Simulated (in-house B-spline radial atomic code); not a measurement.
# Cn³⁺: excited configurations in jj coupling

Aim: the energies of several excited configurations of Cn³⁺ above a reference configuration, each from its own self-consistent run.

Method: Dirac-Hartree-Fock, average of configuration, Fermi nucleus, basis-set limit. Code: in-house B-spline radial atomic code version 1.

## Step 1: Starting point

```
element       : copernicium (Z = 112)
charge        : +3
electrons     : 109
configuration : 1s2 2s2 2p6 3s2 3p6 3d10 4s2 4p6 4d10 4f14 5s2 5p6 5d10 5f14 6s2 6p6 6d-4 6d+3 7s2
Hamiltonian   : Dirac-Coulomb
nucleus       : Fermi, rms radius 6.072 fm
```

In configurations, a minus sign after the shell means j = l − 1/2 and a plus sign j = l + 1/2; the count of electrons follows.

The configuration is taken from the isoelectronic series, and need not be the lowest at this charge.

Input settings:

```ini
Z = 112
electrons = 109.0
configuration = 1s2 2s2 2p6 3s2 3p6 3d10 4s2 4p6 4d10 4f14 5s2 5p6 5d10 5f14 6s2 6p6 6d-4 6d+3 7s2
hamiltonian = dirac
method = hf
spin_polarised = False
nucleus = fermi
rms_radius = 6.071585889341805
mass_number = 285
atomic_mass = 285.177227
speed_of_light = 137.035999084
```

From the earlier run of the reference: total energy -47325.800720 hartree. Levels, eight at most:

| orbital | occupation | energy (eV) | <r> (bohr) |
| --- | --- | --- | --- |
| 6s1/2 | 2 | -192.36 | 0.9365 |
| 6p1/2 | 2 | -150.26 | 1.002 |
| 5f5/2 | 6 | -128.80 | 0.7019 |
| 5f7/2 | 8 | -121.94 | 0.7160 |
| 6p3/2 | 4 | -100.98 | 1.218 |
| 6d3/2 | 4 | -50.851 | 1.512 |
| 6d5/2 | 3 | -46.720 | 1.605 |
| 7s1/2 | 2 | -42.454 | 2.145 |

## Step 2: 1s2 2s2 2p6 3s2 3p6 3d10 4s2 4p6 4d10 4f14 5s2 5p6 5d10 5f14 6s2 6p6 6d-4 6d+3 7s1 10f+1

Input settings:

```ini
Z = 112
electrons = 109.0
configuration = 1s2 2s2 2p6 3s2 3p6 3d10 4s2 4p6 4d10 4f14 5s2 5p6 5d10 5f14 6s2 6p6 6d-4 6d+3 7s1 10f+1
hamiltonian = dirac
method = hf
spin_polarised = False
nucleus = fermi
rms_radius = 6.071585889341805
mass_number = 285
atomic_mass = 285.177227
speed_of_light = 137.035999084
```

Main fields of the result record, rounded:

```text
{
  "status": "converged",
  "iterations": 10,
  "energy [hartree]": {"total": -47324.386491, "kinetic": 67452.9100378, "nuclear": -130813.464748, "coulomb": 16709.1288233, "exact_exchange": -672.960604058},
  "breit [hartree]": {"gaunt": 88.69955, "retardation": -8.971697, "frequency_dependence": -2.550677},
  "qed [hartree]": {"uehling": -30.97767, "wichmann_kroll": 1.957349},
  "recoil [hartree]": 0.04390663,
  "orbitals [hartree, bohr; first row names the columns]": [
    ["name", "occ", "eps", "<r>"],
    ["1s1/2", 2.0, -7072.614, 0.009823],
    ["2s1/2", 2.0, -1446.6548, 0.040267],
    ["2p1/2", 2.0, -1407.505, 0.031272],
    ["2p3/2", 4.0, -1008.8801, 0.044629],
    ["3s1/2", 2.0, -392.59477, 0.10674],
    ["3p1/2", 2.0, -373.7632, 0.098731],
    ["3p3/2", 4.0, -276.77422, 0.12245],
    ["3d3/2", 4.0, -247.67161, 0.1045],
    ["3d5/2", 6.0, -231.17976, 0.11096],
    ["4s1/2", 2.0, -115.22454, 0.22925],
    ["4p1/2", 2.0, -106.01751, 0.22483],
    ["4p3/2", 4.0, -78.154989, 0.26732],
    ["4d3/2", 4.0, -63.867223, 0.25889],
    ["4d5/2", 6.0, -59.335847, 0.27035],
    ["4f5/2", 6.0, -40.608885, 0.24976],
    ["4f7/2", 8.0, -39.293003, 0.25506],
    ["5s1/2", 2.0, -31.829781, 0.45666],
    ["5p1/2", 2.0, -27.666798, 0.46449],
    ["5p3/2", 4.0, -19.767199, 0.54708],
    ["5d3/2", 4.0, -13.63137, 0.57927],
    ["5d5/2", 6.0, -12.4716, 0.60501],
    ["5f5/2", 6.0, -5.1083224, 0.70164],
    ["5f7/2", 8.0, -4.8560949, 0.71571],
    ["6s1/2", 2.0, -7.4348677, 0.93791],
    ["6p1/2", 2.0, -5.8945395, 1.0004],
    ["6p3/2", 4.0, -4.0751845, 1.2106],
    ["6d3/2", 4.0, -2.2221734, 1.4895],
    ["6d5/2", 3.0, -2.0657347, 1.5758],
    ["7s1/2", 1.0, -1.8943597, 2.0862],
    ["10f7/2", 1.0, -0.1313513, 21.319]
  ],
  "sum_r [bohr^k]": {"-1": 1168.868, "1": 73.22319, "2": 563.7707},
  "energy_minus_base [hartree]": 1.41422919
}
```

Wall time 3.2 s (1 thread, shared host).

energy_minus_base is the energy less that of the reference run.

## Step 3: Run with 1s2 2s2 2p6 3s2 3p6 3d10 4s2 4p6 4d10 4f14 5s2 5p6 5d-4 5d+5 5f14 6s2 6p6 6d-4 6d+3 7s2 11d-1

Input settings:

```ini
Z = 112
electrons = 109.0
configuration = 1s2 2s2 2p6 3s2 3p6 3d10 4s2 4p6 4d10 4f14 5s2 5p6 5d-4 5d+5 5f14 6s2 6p6 6d-4 6d+3 7s2 11d-1
hamiltonian = dirac
method = hf
spin_polarised = False
nucleus = fermi
rms_radius = 6.071585889341805
mass_number = 285
atomic_mass = 285.177227
speed_of_light = 137.035999084
```

From the record:

```text
{
  "status": "converged",
  "iterations": 10,
  "energy [hartree]": {"total": -47314.1165267, "kinetic": 67446.5036762, "nuclear": -130742.760816, "coulomb": 16652.8512843, "exact_exchange": -670.710670734},
  "breit [hartree]": {"gaunt": 88.69194, "retardation": -8.969275, "frequency_dependence": -2.550487},
  "qed [hartree]": {"uehling": -30.98194, "wichmann_kroll": 1.957602},
  "recoil [hartree]": 0.0439243,
  "orbitals [hartree, bohr; first row names the columns]": [
    ["name", "occ", "eps", "<r>"],
    ["1s1/2", 2.0, -7073.2803, 0.009823],
    ["2s1/2", 2.0, -1447.3334, 0.040266],
    ["2p1/2", 2.0, -1408.1884, 0.031272],
    ["2p3/2", 4.0, -1009.5495, 0.044628],
    ["3s1/2", 2.0, -393.23571, 0.10673],
    ["3p1/2", 2.0, -374.40901, 0.098727],
    ["3p3/2", 4.0, -277.40648, 0.12245],
    ["3d3/2", 4.0, -248.32016, 0.10449],
    ["3d5/2", 6.0, -231.81091, 0.11096],
    ["4s1/2", 2.0, -115.83009, 0.22922],
    ["4p1/2", 2.0, -106.62896, 0.2248],
    ["4p3/2", 4.0, -78.7495, 0.26727],
    ["4d3/2", 4.0, -64.473015, 0.25882],
    ["4d5/2", 6.0, -59.915933, 0.27057],
    ["4f5/2", 6.0, -41.214384, 0.24964],
    ["4f7/2", 8.0, -39.888644, 0.25493],
    ["5s1/2", 2.0, -32.349094, 0.45577],
    ["5p1/2", 2.0, -28.207639, 0.46362],
    ["5p3/2", 4.0, -20.187563, 0.54545],
    ["5d3/2", 4.0, -14.120665, 0.57652],
    ["5d5/2", 5.0, -12.936834, 0.60089],
    ["5f5/2", 6.0, -5.5418815, 0.69139],
    ["5f7/2", 8.0, -5.2262004, 0.70632],
    ["6s1/2", 2.0, -7.7577764, 0.92651],
    ["6p1/2", 2.0, -6.1947163, 0.98735],
    ["6p3/2", 4.0, -4.2999199, 1.1923],
    ["6d3/2", 4.0, -2.3860619, 1.4445],
    ["6d5/2", 3.0, -2.2089204, 1.5295],
    ["7s1/2", 2.0, -1.9530141, 2.0394],
    ["11d3/2", 1.0, -0.13993644, 20.799]
  ],
  "sum_r [bohr^k]": {"-1": 1168.237, "1": 73.47018, "2": 536.4948},
  "energy_minus_base [hartree]": 11.6841935
}
```

It took 3.3 s on 1 thread, shared host.

Radial density 4πr²n(r) and radial functions P(r) = rR(r):

| r (bohr) | 4πr²n | 5d5/2 | 6d5/2 | 11d3/2 |
| --- | --- | --- | --- | --- |
| 0.00212 | 140.2 | 0.0004 | 0.0001 | 0.0000 |
| 0.00367 | 188.9 | 0.0017 | 0.0006 | 0.0002 |
| 0.00636 | 202.5 | 0.0074 | 0.0028 | 0.0005 |
| 0.0110 | 174.6 | 0.0304 | 0.0114 | 0.0017 |
| 0.0191 | 188.5 | 0.1112 | 0.0418 | 0.0055 |
| 0.0331 | 225.6 | 0.3246 | 0.1219 | 0.0141 |
| 0.0574 | 189.0 | 0.6236 | 0.2326 | 0.0241 |
| 0.0994 | 224.9 | 0.3910 | 0.1391 | 0.0105 |
| 0.172 | 165.7 | -0.7222 | -0.2755 | -0.0302 |
| 0.298 | 116.6 | -0.2606 | -0.0421 | 0.0029 |
| 0.517 | 73.24 | 1.4925 | 0.4734 | 0.0425 |
| 0.896 | 31.46 | 0.7587 | -0.4960 | -0.0622 |
| 1.55 | 10.16 | 0.0578 | -0.8974 | -0.0223 |
| 2.69 | 1.139 | 0.0001 | -0.2828 | 0.1298 |
| 4.66 | 0.01884 | 0.0000 | -0.0145 | -0.1114 |
| 8.08 | 0.01675 | 0.0000 | 0.0000 | 0.1294 |
| 14.0 | 0.04578 | 0.0000 | 0.0000 | -0.2140 |
| 24.2 | 0.09001 | 0.0000 | 0.0000 | 0.3000 |
| 42.0 | 3.706e-05 | 0.0000 | 0.0000 | 0.0061 |
| 72.8 | 9.269e-15 | 0.0000 | 0.0000 | 0.0000 |

On the record's full grid the radial density has clear maxima near r = 0.0064, 0.033, 0.099, 0.23, 8.1, 14, 24 bohr.

X-ray form factor of the spherical density:

| sinθ/λ (1/Å) | f (electrons) |
| --- | --- |
| 0 | 109.000 |
| 0.1 | 104.308 |
| 0.2 | 95.471 |
| 0.3 | 85.474 |
| 0.4 | 76.477 |
| 0.6 | 62.406 |
| 0.8 | 52.238 |
| 1 | 44.748 |
| 1.4 | 34.708 |
| 1.8 | 27.855 |
| 2.5 | 19.263 |
| 4 | 11.990 |
| 6 | 7.460 |

## Step 4: 1s2 2s2 2p6 3s2 3p6 3d10 4s2 4p6 4d10 4f14 5s2 5p6 5d10 5f14 5g-1 6s2 6p-1 6p+4 6d-3 6d+4 7s2

Input settings:

```ini
Z = 112
electrons = 109.0
configuration = 1s2 2s2 2p6 3s2 3p6 3d10 4s2 4p6 4d10 4f14 5s2 5p6 5d10 5f14 5g-1 6s2 6p-1 6p+4 6d-3 6d+4 7s2
hamiltonian = dirac
method = hf
spin_polarised = False
nucleus = fermi
rms_radius = 6.071585889341805
mass_number = 285
atomic_mass = 285.177227
speed_of_light = 137.035999084
```

From the record:

```text
{
  "status": "converged",
  "iterations": 10,
  "energy [hartree]": {"total": -47320.598258, "kinetic": 67443.9410932, "nuclear": -130780.104752, "coulomb": 16687.2546868, "exact_exchange": -671.689286176},
  "breit [hartree]": {"gaunt": 88.67487, "retardation": -8.970037, "frequency_dependence": -2.552156},
  "qed [hartree]": {"uehling": -30.97747, "wichmann_kroll": 1.957278},
  "recoil [hartree]": 0.04393815,
  "orbitals [hartree, bohr; first row names the columns]": [
    ["name", "occ", "eps", "<r>"],
    ["1s1/2", 2.0, -7072.8997, 0.009823],
    ["2s1/2", 2.0, -1446.901, 0.040266],
    ["2p1/2", 2.0, -1407.7452, 0.031272],
    ["2p3/2", 4.0, -1009.1238, 0.044629],
    ["3s1/2", 2.0, -392.82142, 0.10674],
    ["3p1/2", 2.0, -373.98098, 0.098733],
    ["3p3/2", 4.0, -276.99932, 0.12245],
    ["3d3/2", 4.0, -247.89306, 0.1045],
    ["3d5/2", 6.0, -231.40646, 0.11096],
    ["4s1/2", 2.0, -115.44641, 0.22924],
    ["4p1/2", 2.0, -106.22489, 0.22486],
    ["4p3/2", 4.0, -78.375627, 0.26731],
    ["4d3/2", 4.0, -64.079919, 0.25889],
    ["4d5/2", 6.0, -59.558763, 0.27033],
    ["4f5/2", 6.0, -40.826363, 0.24974],
    ["4f7/2", 8.0, -39.513912, 0.25505],
    ["5s1/2", 2.0, -32.044482, 0.45656],
    ["5p1/2", 2.0, -27.852819, 0.46504],
    ["5p3/2", 4.0, -19.981877, 0.54662],
    ["5d3/2", 4.0, -13.818504, 0.57842],
    ["5d5/2", 6.0, -12.6853, 0.60405],
    ["5f5/2", 6.0, -5.2844353, 0.69592],
    ["5f7/2", 8.0, -5.0544045, 0.71236],
    ["5g7/2", 1.0, -0.32175338, 6.7741],
    ["6s1/2", 2.0, -7.5190384, 0.9309],
    ["6p1/2", 1.0, -6.0291593, 0.98941],
    ["6p3/2", 4.0, -4.1875606, 1.2011],
    ["6d3/2", 3.0, -2.230053, 1.4662],
    ["6d5/2", 4.0, -2.115052, 1.5336],
    ["7s1/2", 2.0, -1.8532734, 2.0433]
  ],
  "sum_r [bohr^k]": {"-1": 1168.57, "1": 59.39094, "2": 103.8915},
  "energy_minus_base [hartree]": 5.20246221
}
```

Wall time 1.9 s (1 thread, shared host).

## Step 5: 1s2 2s2 2p6 3s2 3p6 3d10 4s2 4p6 4d10 4f14 5s2 5p6 5d10 5f14 6s2 6p6 6d-1 6d+6 7s1 9s1

Input settings:

```ini
Z = 112
electrons = 109.0
configuration = 1s2 2s2 2p6 3s2 3p6 3d10 4s2 4p6 4d10 4f14 5s2 5p6 5d10 5f14 6s2 6p6 6d-1 6d+6 7s1 9s1
hamiltonian = dirac
method = hf
spin_polarised = False
nucleus = fermi
rms_radius = 6.071585889341805
mass_number = 285
atomic_mass = 285.177227
speed_of_light = 137.035999084
```

From the record:

```text
{
  "status": "converged",
  "iterations": 12,
  "energy [hartree]": {"total": -47324.2880871, "kinetic": 67452.4084884, "nuclear": -130817.174978, "coulomb": 16713.6226415, "exact_exchange": -673.144238744},
  "breit [hartree]": {"gaunt": 88.69536, "retardation": -8.971799, "frequency_dependence": -2.550922},
  "qed [hartree]": {"uehling": -30.97821, "wichmann_kroll": 1.957383},
  "recoil [hartree]": 0.04390772,
  "orbitals [hartree, bohr; first row names the columns]": [
    ["name", "occ", "eps", "<r>"],
    ["1s1/2", 2.0, -7072.5854, 0.009823],
    ["2s1/2", 2.0, -1446.625, 0.040267],
    ["2p1/2", 2.0, -1407.4697, 0.031272],
    ["2p3/2", 4.0, -1008.8545, 0.044629],
    ["3s1/2", 2.0, -392.55924, 0.10674],
    ["3p1/2", 2.0, -373.72598, 0.098731],
    ["3p3/2", 4.0, -276.73922, 0.12245],
    ["3d3/2", 4.0, -247.62801, 0.1045],
    ["3d5/2", 6.0, -231.1485, 0.11096],
    ["4s1/2", 2.0, -115.1882, 0.22925],
    ["4p1/2", 2.0, -105.97351, 0.22484],
    ["4p3/2", 4.0, -78.119994, 0.26732],
    ["4d3/2", 4.0, -63.817793, 0.25893],
    ["4d5/2", 6.0, -59.306293, 0.27032],
    ["4f5/2", 6.0, -40.568192, 0.24975],
    ["4f7/2", 8.0, -39.258025, 0.25506],
    ["5s1/2", 2.0, -31.792381, 0.45667],
    ["5p1/2", 2.0, -27.608612, 0.46466],
    ["5p3/2", 4.0, -19.737639, 0.54693],
    ["5d3/2", 4.0, -13.569229, 0.58008],
    ["5d5/2", 6.0, -12.449792, 0.60419],
    ["5f5/2", 6.0, -5.0523439, 0.69799],
    ["5f7/2", 8.0, -4.8280632, 0.71741],
    ["6s1/2", 2.0, -7.3853363, 0.93679],
    ["6p1/2", 2.0, -5.7379599, 0.99067],
    ["6p3/2", 4.0, -4.0883694, 1.212],
    ["6d3/2", 1.0, -2.1370118, 1.4834],
    ["6d5/2", 6.0, -2.0125743, 1.5661],
    ["7s1/2", 1.0, -1.8108174, 2.0771],
    ["9s1/2", 1.0, -0.42530517, 7.3951]
  ],
  "sum_r [bohr^k]": {"-1": 1168.901, "1": 59.45827, "2": 112.2839},
  "energy_minus_base [hartree]": 1.51263309
}
```

It took 1.9 s on 1 thread, shared host.

## Step 6: Configuration 1s2 2s2 2p6 3s2 3p6 3d10 4s2 4p6 4d10 4f14 5s2 5p6 5d10 5f-5 5f+8 6s2 6p6 6d-3 6d+4 7s2 10d-1

Input settings:

```ini
Z = 112
electrons = 109.0
configuration = 1s2 2s2 2p6 3s2 3p6 3d10 4s2 4p6 4d10 4f14 5s2 5p6 5d10 5f-5 5f+8 6s2 6p6 6d-3 6d+4 7s2 10d-1
hamiltonian = dirac
method = hf
spin_polarised = False
nucleus = fermi
rms_radius = 6.071585889341805
mass_number = 285
atomic_mass = 285.177227
speed_of_light = 137.035999084
```

From the record:

```text
{
  "status": "converged",
  "iterations": 10,
  "energy [hartree]": {"total": -47321.3331406, "kinetic": 67453.123793, "nuclear": -130765.024375, "coulomb": 16661.9173938, "exact_exchange": -671.349952738},
  "breit [hartree]": {"gaunt": 88.70866, "retardation": -8.973672, "frequency_dependence": -2.551251},
  "qed [hartree]": {"uehling": -30.9814, "wichmann_kroll": 1.957569},
  "recoil [hartree]": 0.04391221,
  "orbitals [hartree, bohr; first row names the columns]": [
    ["name", "occ", "eps", "<r>"],
    ["1s1/2", 2.0, -7073.0769, 0.009823],
    ["2s1/2", 2.0, -1447.1492, 0.040267],
    ["2p1/2", 2.0, -1407.9885, 0.031272],
    ["2p3/2", 4.0, -1009.3789, 0.04463],
    ["3s1/2", 2.0, -393.11675, 0.10674],
    ["3p1/2", 2.0, -374.27526, 0.098731],
    ["3p3/2", 4.0, -277.29732, 0.12245],
    ["3d3/2", 4.0, -248.17444, 0.1045],
    ["3d5/2", 6.0, -231.70695, 0.11096],
    ["4s1/2", 2.0, -115.73454, 0.22922],
    ["4p1/2", 2.0, -106.52014, 0.22482],
    ["4p3/2", 4.0, -78.657969, 0.26729],
    ["4d3/2", 4.0, -64.361013, 0.25885],
    ["4d5/2", 6.0, -59.840562, 0.27029],
    ["4f5/2", 6.0, -41.093819, 0.24996],
    ["4f7/2", 8.0, -39.802528, 0.25497],
    ["5s1/2", 2.0, -32.300709, 0.45611],
    ["5p1/2", 2.0, -28.101378, 0.46382],
    ["5p3/2", 4.0, -20.213185, 0.54585],
    ["5d3/2", 4.0, -13.980247, 0.57764],
    ["5d5/2", 6.0, -12.903625, 0.60243],
    ["5f5/2", 5.0, -5.4757291, 0.69215],
    ["5f7/2", 8.0, -5.2487798, 0.70712],
    ["6s1/2", 2.0, -7.7376304, 0.9271],
    ["6p1/2", 2.0, -6.1223566, 0.98645],
    ["6p3/2", 4.0, -4.312437, 1.1937],
    ["6d3/2", 3.0, -2.3579208, 1.447],
    ["6d5/2", 4.0, -2.2053282, 1.5253],
    ["7s1/2", 2.0, -1.9385163, 2.0377],
    ["10d3/2", 1.0, -0.18592149, 15.512]
  ],
  "sum_r [bohr^k]": {"-1": 1168.435, "1": 68.1977, "2": 322.4165},
  "energy_minus_base [hartree]": 4.46757957
}
```

Wall time 1.7 s (1 thread, shared host).

## Step 7: 1s2 2s2 2p6 3s2 3p6 3d10 4s2 4p6 4d10 4f14 5s2 5p6 5d10 5f14 6s2 6p6 6d-4 6d+2 7s2 11d-1

Input settings:

```ini
Z = 112
electrons = 109.0
configuration = 1s2 2s2 2p6 3s2 3p6 3d10 4s2 4p6 4d10 4f14 5s2 5p6 5d10 5f14 6s2 6p6 6d-4 6d+2 7s2 11d-1
hamiltonian = dirac
method = hf
spin_polarised = False
nucleus = fermi
rms_radius = 6.071585889341805
mass_number = 285
atomic_mass = 285.177227
speed_of_light = 137.035999084
```

From the record:

```text
{
  "status": "converged",
  "iterations": 10,
  "energy [hartree]": {"total": -47324.2594769, "kinetic": 67454.7517447, "nuclear": -130804.467283, "coulomb": 16698.4723996, "exact_exchange": -673.016338402},
  "breit [hartree]": {"gaunt": 88.70271, "retardation": -8.971851, "frequency_dependence": -2.550522},
  "qed [hartree]": {"uehling": -30.98023, "wichmann_kroll": 1.957495},
  "recoil [hartree]": 0.0439066,
  "orbitals [hartree, bohr; first row names the columns]": [
    ["name", "occ", "eps", "<r>"],
    ["1s1/2", 2.0, -7072.7137, 0.009823],
    ["2s1/2", 2.0, -1446.7636, 0.040267],
    ["2p1/2", 2.0, -1407.6119, 0.031272],
    ["2p3/2", 4.0, -1008.9871, 0.044629],
    ["3s1/2", 2.0, -392.70312, 0.10674],
    ["3p1/2", 2.0, -373.87056, 0.098731],
    ["3p3/2", 4.0, -276.88062, 0.12245],
    ["3d3/2", 4.0, -247.77938, 0.1045],
    ["3d5/2", 6.0, -231.28558, 0.11096],
    ["4s1/2", 2.0, -115.33137, 0.22924],
    ["4p1/2", 2.0, -106.12336, 0.22483],
    ["4p3/2", 4.0, -78.259712, 0.26732],
    ["4d3/2", 4.0, -63.972735, 0.25889],
    ["4d5/2", 6.0, -59.438557, 0.27036],
    ["4f5/2", 6.0, -40.713877, 0.24975],
    ["4f7/2", 8.0, -39.397118, 0.25506],
    ["5s1/2", 2.0, -31.935606, 0.4566],
    ["5p1/2", 2.0, -27.771737, 0.46448],
    ["5p3/2", 4.0, -19.869283, 0.54716],
    ["5d3/2", 4.0, -13.736253, 0.57926],
    ["5d5/2", 6.0, -12.571017, 0.60509],
    ["5f5/2", 6.0, -5.2117195, 0.70121],
    ["5f7/2", 8.0, -4.9555984, 0.71451],
    ["6s1/2", 2.0, -7.5389423, 0.9341],
    ["6p1/2", 2.0, -5.995078, 0.99876],
    ["6p3/2", 4.0, -4.1389165, 1.2074],
    ["6d3/2", 4.0, -2.3003625, 1.4771],
    ["6d5/2", 2.0, -2.1359837, 1.5611],
    ["7s1/2", 2.0, -1.9152096, 2.0698],
    ["11d3/2", 1.0, -0.13928435, 20.9]
  ],
  "sum_r [bohr^k]": {"-1": 1168.788, "1": 73.16689, "2": 540.3965},
  "energy_minus_base [hartree]": 1.54124332
}
```

Run time: 3.1 s. Hardware: 1 thread, shared host.

## Step 8: The excitation energies

| net move | configuration | energy above the reference (eV) | largest <r> (bohr) |
| --- | --- | --- | --- |
| 7s → 10f7/2 | 1s2 2s2 2p6 3s2 3p6 3d10 4s2 4p6 4d10 4f14 5s2 5p6 5d10 5f14 6s2 6p6 6d-4 6d+3 7s1 10f+1 | 38.483 | 21.3 |
| 3×6d3/2, 7s → 3×6d5/2, 9s | 1s2 2s2 2p6 3s2 3p6 3d10 4s2 4p6 4d10 4f14 5s2 5p6 5d10 5f14 6s2 6p6 6d-1 6d+6 7s1 9s1 | 41.161 | 7.40 |
| 6d5/2 → 11d3/2 | 1s2 2s2 2p6 3s2 3p6 3d10 4s2 4p6 4d10 4f14 5s2 5p6 5d10 5f14 6s2 6p6 6d-4 6d+2 7s2 11d-1 | 41.939 | 20.9 |
| 5f5/2, 6d3/2 → 10d3/2, 6d5/2 | 1s2 2s2 2p6 3s2 3p6 3d10 4s2 4p6 4d10 4f14 5s2 5p6 5d10 5f-5 5f+8 6s2 6p6 6d-3 6d+4 7s2 10d-1 | 121.57 | 15.5 |
| 6d3/2, 6p1/2 → 5g7/2, 6d5/2 | 1s2 2s2 2p6 3s2 3p6 3d10 4s2 4p6 4d10 4f14 5s2 5p6 5d10 5f14 5g-1 6s2 6p-1 6p+4 6d-3 6d+4 7s2 | 141.57 | 6.77 |
| 5d5/2 → 11d3/2 | 1s2 2s2 2p6 3s2 3p6 3d10 4s2 4p6 4d10 4f14 5s2 5p6 5d-4 5d+5 5f14 6s2 6p6 6d-4 6d+3 7s2 11d-1 | 317.94 | 20.8 |

**Reading.** At the bottom stands 7s → 10f7/2 (38.483 eV), at the top 5d5/2 → 11d3/2 (317.94 eV). Koopmans' estimate of the ionisation threshold is 42.454 eV; 3 configurations exceed it by over 2 % and could autoionise. Two partly filled shells share a symmetry and can mix in the average, which may lower the energy, for: 3×6d3/2, 7s → 3×6d5/2, 9s; 5f5/2, 6d3/2 → 10d3/2, 6d5/2; 5d5/2 → 11d3/2. These are averages over configurations, without correlation, not spectroscopic levels.
